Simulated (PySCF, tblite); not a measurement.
# C6H9Al: Lewis adducts, part 3 of 4

tblite 0.8.0 and PySCF 2.14.0. Atoms count from 0. The steps go on from the part before.

## (19) Single point (C₆H₉AlF−): wB97X-D3(BJ)/ma-def2-SVP

Geometry: PBE0-D3(BJ)/ma-def2-SVP.

The job: settings as JSON, then the geometry in Å.

```
{"job": {"kind": "sp", "xc": "wB97X", "basis": "ma-def2-SVP", "d3": "d3bj", "grid": 2}, "charge": -1, "multiplicity": 1}
C     -2.365956     0.939700     0.053063
C     -1.635392     0.455392    -0.967246
Al     0.372549     0.368890    -1.010566
C      1.145177     1.573488     0.401247
C      1.684568     1.160122     1.562001
C      0.987554    -1.523353    -0.721296
C      0.232753    -2.510711    -0.206807
H     -1.886127     1.351431     0.952906
H     -3.468311     0.958936     0.060940
H     -2.232209     0.071369    -1.815149
H      1.134495     2.670888     0.266431
H      2.086738     1.843424     2.328145
H      1.753730     0.090792     1.809366
H      2.022311    -1.821427    -0.972255
H     -0.814751    -2.337859     0.080207
H      0.599321    -3.537079    -0.040193
F      0.928017     0.912028    -2.572089
```

The log of the run:

```text
coarse grid: 14808 points
cycle   1  E = -576.0495137247  dE =  3.406e-01  |g| = 6.862e-01  |ddm| = 4.787e+00
cycle   2  E = -576.0707406576  dE = -2.123e-02  |g| = 7.547e-01  |ddm| = 2.471e+00
cycle   3  E = -576.1677334850  dE = -9.699e-02  |g| = 6.440e-02  |ddm| = 1.249e+00
cycle   4  E = -576.1689063311  dE = -1.173e-03  |g| = 3.373e-02  |ddm| = 2.227e-01
cycle   5  E = -576.1692521032  dE = -3.458e-04  |g| = 9.159e-03  |ddm| = 9.506e-02
cycle   6  E = -576.1692744250  dE = -2.232e-05  |g| = 2.411e-03  |ddm| = 1.923e-02
cycle   7  E = -576.1692782866  dE = -3.862e-06  |g| = 1.027e-03  |ddm| = 9.013e-03
final grid: 139096 points
cycle   8  E = -576.2489888664  dE = -1.510e-05  |g| = 4.902e-03  |ddm| = 4.282e-02
cycle   9  E = -576.2489889152  dE = -4.880e-08  |g| = 5.238e-03  |ddm| = 1.108e-02
cycle  10  E = -576.2489931822  dE = -4.267e-06  |g| = 3.260e-04  |ddm| = 5.784e-03
cycle  11  E = -576.2489932142  dE = -3.202e-08  |g| = 1.255e-04  |ddm| = 6.686e-04
cycle  12  E = -576.2489932215  dE = -7.361e-09  |g| = 2.088e-05  |ddm| = 4.552e-04
converged SCF energy = -576.2489932215
```

Run time: 12 s. Hardware: 1 thread of Intel Xeon Platinum 8488C, shared host; peak memory 0.98 GiB.

## (20) Optimising the geometry with GFN2-xTB

This step treats C₁₁H₁₄AlN, `C=[CH][Al-]([CH]=C)([CH]=C)[n+]1ccccc1`.

The job: settings as JSON, then the geometry in Å.

```
{"job": {"kind": "relax", "xc": "GFN2-xTB", "basis": "xTB"}, "charge": 0, "multiplicity": 1}
C     -2.425900     1.508500    -0.295700
C     -1.861900     0.329900    -0.501700
Al     0.015800    -0.006500     0.056300
C      1.040300     1.451700     0.840600
C      2.316100     1.246300     1.252800
C      0.794000    -1.755400    -0.232100
C      0.120800    -2.756500    -0.802700
H     -1.903600     2.369900     0.173700
H     -3.472200     1.711300    -0.582400
H     -2.486300    -0.455100    -0.942600
H      0.627700     2.439500     1.029600
H      2.919200     2.035000     1.698600
H      2.819600     0.289600     1.131800
H      1.847600    -1.986200     0.060000
H     -0.927100    -2.630700    -1.122700
H      0.547000    -3.755400    -0.938400
N      0.609700     0.674800    -1.745700
C      1.314200    -0.118700    -2.568800
C      1.762900     0.309500    -3.813500
C      1.463200     1.596500    -4.236700
C      0.704500     2.424900    -3.392100
C      0.312400     1.904800    -2.161800
H      1.556500    -1.100600    -2.179700
H      2.330100    -0.391200    -4.454800
H      1.786300     1.964300    -5.219300
H      0.422300     3.428200    -3.674900
H     -0.267100     2.525600    -1.472400
```

The log of the run:

```text
step      E/eV     max force
  0    -938.96787    1.857
  1    -939.10004    1.198
  2    -939.17935    0.588
  3    -939.23179    0.410
  4    -939.25646    0.370
  5    -939.27733    0.319
  6    -939.29159    0.309
  7    -939.30772    0.359
  8    -939.32314    0.318
  9    -939.33554    0.208
 10    -939.34375    0.190
 11    -939.34949    0.177
 12    -939.35402    0.132
 13    -939.35808    0.145
 14    -939.36229    0.141
 15    -939.36690    0.136
 16    -939.37178    0.167
 17    -939.37663    0.213
 18    -939.38133    0.170
 19    -939.38591    0.166
 20    -939.39027    0.202
 21    -939.39456    0.200
 22    -939.39924    0.152
 23    -939.40412    0.145
 24    -939.40855    0.129
 25    -939.41257    0.140
 26    -939.41679    0.146
 27    -939.42163    0.119
 28    -939.42604    0.133
 29    -939.42934    0.127
 30    -939.43307    0.118
 31    -939.43780    0.133
 32    -939.44138    0.115
 33    -939.44377    0.088
 34    -939.44523    0.064
 35    -939.44618    0.049
 36    -939.44678    0.044
 37    -939.44720    0.046
 38    -939.44750    0.025
 39    -939.44771    0.026
 40    -939.44783    0.020
 41    -939.44790    0.020
 42    -939.44798    0.019
 43    -939.44807    0.020
 44    -939.44818    0.022
 45    -939.44830    0.023
 46    -939.44847    0.031
 47    -939.44868    0.031
 48    -939.44886    0.021
 49    -939.44897    0.020
 50    -939.44906    0.018
 51    -939.44915    0.023
 52    -939.44925    0.021
 53    -939.44934    0.026
 54    -939.44943    0.023
 55    -939.44951    0.022
 56    -939.44963    0.024
 57    -939.44977    0.032
 58    -939.44993    0.043
 59    -939.45010    0.038
 60    -939.45024    0.022
 61    -939.45033    0.016
 62    -939.45040    0.020
 63    -939.45046    0.021
 64    -939.45051    0.017
 65    -939.45055    0.014
 66    -939.45060    0.015
 67    -939.45064    0.022
 68    -939.45070    0.023
 69    -939.45076    0.016
 70    -939.45081    0.014
 71    -939.45086    0.014
 72    -939.45091    0.017
 73    -939.45098    0.018
 74    -939.45105    0.020
 75    -939.45111    0.019
 76    -939.45116    0.015
 77    -939.45122    0.019
 78    -939.45130    0.026
 79    -939.45143    0.028
 80    -939.45159    0.039
 81    -939.45180    0.042
 82    -939.45209    0.036
 83    -939.45250    0.048
 84    -939.45306    0.068
 85    -939.45376    0.081
 86    -939.45449    0.075
 87    -939.45173    0.250
 88    -939.45534    0.068
 89    -939.45571    0.068
 90    -939.45646    0.081
 91    -939.45704    0.050
 92    -939.45746    0.038
 93    -939.45779    0.034
 94    -939.45798    0.026
 95    -939.45816    0.026
 96    -939.45827    0.023
 97    -939.45838    0.021
 98    -939.45846    0.017
 99    -939.45853    0.019
100    -939.45859    0.016
101    -939.45864    0.013
102    -939.45867    0.013
103    -939.45870    0.012
104    -939.45873    0.013
105    -939.45878    0.014
106    -939.45883    0.016
107    -939.45887    0.013
108    -939.45890    0.012
109    -939.45893    0.013
110    -939.45895    0.009
```

The steps of the relaxation: (not every step is listed)

```
step  energy from step 0 (eV)  largest force (eV/Å)
   0                   0.0000                1.8571
   1                  -0.1322                1.1981
   2                  -0.2115                0.5875
   3                  -0.2639                0.4096
   4                  -0.2886                0.3704
   5                  -0.3095                0.3190
   6                  -0.3237                0.3089
   7                  -0.3399                0.3586
   8                  -0.3553                0.3178
  17                  -0.4088                0.2131
  26                  -0.4489                0.1463
  35                  -0.4783                0.0488
  44                  -0.4803                0.0224
  53                  -0.4815                0.0260
  62                  -0.4825                0.0199
  71                  -0.4830                0.0142
  80                  -0.4837                0.0389
  89                  -0.4878                0.0684
  98                  -0.4906                0.0170
 105                  -0.4909                0.0137
 106                  -0.4910                0.0164
 107                  -0.4910                0.0130
 108                  -0.4910                0.0118
 109                  -0.4911                0.0127
 110                  -0.4911                0.0090
```

Distances of close pairs at the start and the end, largest changes first:

```
   bond  before (Å)  after (Å)  change (Å)
 Al2–C5       1.936      2.002      +0.066
 Al2–C3       1.947      2.002      +0.055
Al2–N16       2.016      2.054      +0.038
  C0–H7       1.111      1.082      -0.030
C18–H23       1.106      1.078      -0.028
  C3–C4       1.356      1.333      -0.023
 C5–H13       1.117      1.095      -0.023
 C6–H14       1.103      1.083      -0.020
```

The end geometry stands in the next job.

## (21) Vibrational analysis with GFN2-xTB

The job: settings as JSON, then the geometry in Å.

```
{"job": {"kind": "ir", "xc": "GFN2-xTB", "basis": "xTB"}, "charge": 0, "multiplicity": 1}
C     -2.666020     1.409603     0.014897
C     -1.940233     0.404039    -0.474138
Al     0.009693     0.122126    -0.118913
C      1.036272     1.504644     0.901940
C      2.332036     1.299636     1.140937
C      0.641864    -1.770591     0.043317
C      0.162904    -2.761268    -0.709819
H     -2.212985     2.193400     0.607000
H     -3.735919     1.514010    -0.134967
H     -2.510860    -0.337810    -1.044761
H      0.625360     2.427616     1.321667
H      2.963961     1.979193     1.703743
H      2.829885     0.409970     0.775786
H      1.335945    -2.083037     0.830355
H     -0.542706    -2.566518    -1.508052
H      0.430792    -3.805650    -0.584123
N      0.684634     0.614027    -1.995409
C      1.383764    -0.138131    -2.829767
C      1.857105     0.344889    -4.038943
C      1.591795     1.662219    -4.377360
C      0.858463     2.444718    -3.494612
C      0.424973     1.873035    -2.314492
H      1.558927    -1.153091    -2.502055
H      2.421601    -0.295524    -4.697917
H      1.947285     2.072961    -5.310355
H      0.632617     3.474594    -3.720365
H     -0.154772     2.414780    -1.578292
```

The log of the run:

```text
mode    cm-1     km/mol
  1     -20.7      0.23
  2      15.1      0.19
  3      24.4      0.20
  4      52.6      0.07
  5      55.7      0.08
  6      61.7      0.07
  7      72.1      0.21
  8      86.3      0.03
  9     116.1      0.70
 10     117.1      0.48
 11     131.8      2.69
 12     150.2      0.31
 13     220.3      2.88
 14     240.6     19.20
 15     269.0     28.88
 16     341.5     10.99
 17     345.1      2.50
 18     350.3      1.03
 19     390.7      7.35
 20     434.4     67.72
 21     480.0    132.84
 22     606.1     10.69
 23     611.9     16.35
 24     627.0    148.06
 25     632.1    164.80
 26     685.9     30.29
 27     732.5     11.09
 28     895.3      0.10
 29     912.9      0.50
 30     915.4      0.13
 31     916.2     14.89
 32     918.4     32.30
 33     925.6      1.23
 34     938.4      0.02
 35     974.9      8.37
 36     978.8      6.50
 37     981.0     17.41
 38     990.0     11.81
 39    1052.1      2.45
 40    1055.9      7.99
 41    1061.6      6.67
 42    1081.6      0.51
 43    1094.5      0.28
 44    1097.4     19.46
 45    1163.0      0.07
 46    1187.9      8.66
 47    1260.3      0.63
 48    1269.7      7.25
 49    1269.9      5.25
 50    1272.3      8.45
 51    1309.3      7.76
 52    1412.8     10.83
 53    1417.1      0.25
 54    1422.4      0.87
 55    1425.0      0.87
 56    1437.0      1.48
 57    1567.8      1.84
 58    1581.3     19.64
 59    1618.6     21.11
 60    1622.2     24.76
 61    1624.0     26.67
 62    2883.3     79.61
 63    2899.5     96.41
 64    2905.3    103.03
 65    2996.0    165.19
 66    2997.1    199.57
 67    2998.3     37.43
 68    3026.5     43.13
 69    3027.9     69.06
 70    3043.2     56.98
 71    3048.2      2.86
 72    3073.4      0.05
 73    3089.9      6.19
 74    3106.7     18.61
 75    3109.4     11.88
ZPE 542.664  H(298)-E 590.665  G(298)-E 426.855 kJ/mol  S 549.42 J/(mol K)
```

Which atoms move in the most intense modes:

| cm⁻¹ | km/mol | atoms |
| --- | --- | --- |
| 480 | 132.8 | Al2 24 %, C3 18 %, C1 14 %, C5 14 % |
| 627 | 148.1 | Al2 44 %, C5 18 % |
| 632 | 164.8 | Al2 50 %, C3 20 %, C1 11 % |
| 2883 | 79.6 | H9 91 % |
| 2900 | 96.4 | H13 89 % |
| 2905 | 103.0 | H10 89 % |
| 2996 | 165.2 | H15 81 % |
| 2997 | 199.6 | H8 59 %, H11 31 % |

## (22) Optimising the geometry at PBE0-D3(BJ)/ma-def2-SVP

This step treats C11H14AlN, `C=[CH][Al-]([CH]=C)([CH]=C)[n+]1ccccc1`.

The job, as its differences from that of step 21:

```diff
@@ -1,2 +1,2 @@
-{"job": {"kind": "ir", "xc": "GFN2-xTB", "basis": "xTB"}, "charge": 0, "multiplicity": 1}
+{"job": {"xc": "PBE0", "basis": "ma-def2-SVP", "d3": "d3bj", "grid": 1, "kind": "geom"}, "charge": 0, "multiplicity": 1}
 C     -2.666020     1.409603     0.014897
```

The log of the run:

```text
step   0  E = -723.64232227  max force = 0.013826
step   1  E = -723.64707602  max force = 0.003838
step   2  E = -723.64741689  max force = 0.002173
step   3  E = -723.64756077  max force = 0.002176
step   4  E = -723.64772647  max force = 0.001160
step   5  E = -723.64780434  max force = 0.001033
step   6  E = -723.64789346  max force = 0.000917
step   7  E = -723.64800622  max force = 0.000401
step   8  E = -723.64808447  max force = 0.000251
step   9  E = -723.64811551  max force = 0.000363
step  10  E = -723.64814607  max force = 0.000337
step  11  E = -723.64822071  max force = 0.000460
step  12  E = -723.64831900  max force = 0.000442
step  13  E = -723.64832498  max force = 0.000275
optimisation converged
```

It took 13 min on 1 thread of Intel Xeon Platinum 8488C, shared host; peak memory 1.7 GiB.

Relaxation path:

```
step  energy from step 0 (eV)  largest force component (eV/Å)
   0                   0.0000                          0.7110
   1                  -0.1294                          0.1974
   2                  -0.1386                          0.1117
   3                  -0.1425                          0.1119
   4                  -0.1471                          0.0596
   5                  -0.1492                          0.0531
   6                  -0.1516                          0.0472
   7                  -0.1547                          0.0206
   8                  -0.1568                          0.0129
   9                  -0.1576                          0.0187
  10                  -0.1585                          0.0173
  11                  -0.1605                          0.0237
  12                  -0.1632                          0.0227
  13                  -0.1633                          0.0141
```

Close pairs (by a distance rule), those that changed most:

| bond | before (Å) | after (Å) | change (Å) |
| --- | --- | --- | --- |
| Al2–C3 | 2.002 | 1.977 | -0.025 |
| C1–Al2 | 2.002 | 1.978 | -0.024 |
| Al2–C5 | 2.002 | 1.979 | -0.023 |
| C0–H7 | 1.082 | 1.098 | +0.017 |
| C6–H14 | 1.083 | 1.098 | +0.015 |
| C4–H12 | 1.083 | 1.098 | +0.015 |
| N16–C17 | 1.323 | 1.337 | +0.014 |
| N16–C21 | 1.325 | 1.339 | +0.014 |

The final coordinates are the input of the step that follows.

```csv
at the end point,value
point group (found at 0.08 Å tolerance),C1
"rotational constants (GHz, main isotopes)","0.843, 0.484, 0.444"
dipole moment (D),6.96
```

## (23) Single point (C11H14AlN): wB97X-D3(BJ)/ma-def2-SVP

Geometry: PBE0-D3(BJ)/ma-def2-SVP.

The job: settings as JSON, then the geometry in Å.

```
{"job": {"kind": "sp", "xc": "wB97X", "basis": "ma-def2-SVP", "d3": "d3bj", "grid": 2}, "charge": 0, "multiplicity": 1}
C     -2.454924     1.247885     0.368819
C     -1.789074     0.353730    -0.382813
Al     0.169012     0.097553    -0.274145
C      1.131428     1.386905     0.875027
C      2.173291     1.055645     1.656408
C      0.879648    -1.748870    -0.302178
C      0.131484    -2.827510    -0.592578
H     -1.939970     1.881345     1.103828
H     -3.542864     1.393518     0.311242
H     -2.417650    -0.231327    -1.075251
H      0.835787     2.448862     0.926771
H      2.697803     1.776539     2.299124
H      2.558892     0.028490     1.703182
H      1.929616    -1.970950    -0.046531
H     -0.933701    -2.741694    -0.846339
H      0.523825    -3.854248    -0.581960
N      0.688931     0.774129    -2.155544
C      1.451094     0.056439    -2.987902
C      1.831686     0.535611    -4.236540
C      1.402441     1.801598    -4.626417
C      0.606125     2.543440    -3.755434
C      0.269889     1.990217    -2.526951
H      1.745295    -0.933409    -2.628213
H      2.452145    -0.081390    -4.888371
H      1.682256     2.206543    -5.602112
H      0.243224     3.537492    -4.021205
H     -0.365442     2.518035    -1.810058
```

The log of the run:

```text
coarse grid: 23312 points
cycle   1  E = -724.4265442543  dE =  1.979e+00  |g| = 4.719e-01  |ddm| = 8.309e+00
cycle   2  E = -724.4795343441  dE = -5.299e-02  |g| = 3.123e-01  |ddm| = 2.311e+00
cycle   3  E = -724.5037722354  dE = -2.424e-02  |g| = 7.177e-02  |ddm| = 9.539e-01
cycle   4  E = -724.5051427423  dE = -1.371e-03  |g| = 3.489e-02  |ddm| = 2.934e-01
cycle   5  E = -724.5054520690  dE = -3.093e-04  |g| = 5.472e-03  |ddm| = 1.086e-01
cycle   6  E = -724.5054612762  dE = -9.207e-06  |g| = 3.274e-03  |ddm| = 2.161e-02
cycle   7  E = -724.5054644127  dE = -3.136e-06  |g| = 6.914e-04  |ddm| = 1.043e-02
final grid: 221384 points
cycle   8  E = -724.5935130932  dE = -2.365e-05  |g| = 2.380e-03  |ddm| = 9.458e-02
cycle   9  E = -724.5935141970  dE = -1.104e-06  |g| = 1.565e-03  |ddm| = 1.539e-02
cycle  10  E = -724.5935147813  dE = -5.843e-07  |g| = 2.254e-04  |ddm| = 3.008e-03
cycle  11  E = -724.5935147930  dE = -1.172e-08  |g| = 1.808e-04  |ddm| = 1.450e-03
cycle  12  E = -724.5935148003  dE = -7.279e-09  |g| = 2.443e-05  |ddm| = 5.233e-04
converged SCF energy = -724.5935148003
```

Wall time 49 s (1 thread of Intel Xeon Platinum 8488C, shared host); peak memory 1.7 GiB.

## (24) Single point (C5H5N): wB97X-D3(BJ)/ma-def2-SVP

Geometry: PBE0-D3(BJ)/ma-def2-SVP.

The job: settings as JSON, then the geometry in Å.

```
{"job": {"kind": "sp", "xc": "wB97X", "basis": "ma-def2-SVP", "d3": "d3bj", "grid": 2}, "charge": 0, "multiplicity": 1}
N     -1.575097    -0.277101    -0.003230
C     -0.700341    -1.280400     0.004951
C      0.683027    -1.095385     0.004085
C      1.176208     0.207277    -0.005810
C      0.267726     1.263186    -0.014406
C     -1.095650     0.964622    -0.012677
H     -1.121415    -2.292274     0.012693
H      1.353770    -1.957162     0.011106
H      2.252755     0.396779    -0.006788
H      0.604063     2.302161    -0.022385
H     -1.836704     1.772124    -0.019367
```

The log of the run:

```text
coarse grid: 9592 points
cycle   1  E = -248.1646787846  dE =  1.234e+00  |g| = 3.105e-01  |ddm| = 4.784e+00
cycle   2  E = -248.1817137132  dE = -1.703e-02  |g| = 2.531e-01  |ddm| = 1.084e+00
cycle   3  E = -248.1941962076  dE = -1.248e-02  |g| = 5.308e-02  |ddm| = 4.810e-01
cycle   4  E = -248.1949072705  dE = -7.111e-04  |g| = 1.903e-02  |ddm| = 1.167e-01
cycle   5  E = -248.1950031530  dE = -9.588e-05  |g| = 5.750e-03  |ddm| = 4.438e-02
cycle   6  E = -248.1950137757  dE = -1.062e-05  |g| = 1.319e-03  |ddm| = 1.589e-02
cycle   7  E = -248.1950146442  dE = -8.686e-07  |g| = 6.276e-04  |ddm| = 5.768e-03
final grid: 93896 points
cycle   8  E = -248.2187009960  dE = -1.139e-05  |g| = 1.541e-03  |ddm| = 3.861e-02
cycle   9  E = -248.2187014717  dE = -4.758e-07  |g| = 1.013e-03  |ddm| = 5.407e-03
cycle  10  E = -248.2187017019  dE = -2.302e-07  |g| = 1.873e-04  |ddm| = 1.302e-03
cycle  11  E = -248.2187017096  dE = -7.720e-09  |g| = 1.404e-04  |ddm| = 6.480e-04
cycle  12  E = -248.2187017142  dE = -4.528e-09  |g| = 1.302e-05  |ddm| = 2.263e-04
converged SCF energy = -248.2187017142
```

Run time: 4 s. Hardware: 1 thread of Intel Xeon Platinum 8488C, shared host; peak memory 0.7 GiB.

(Continued in part 4 of 4.)
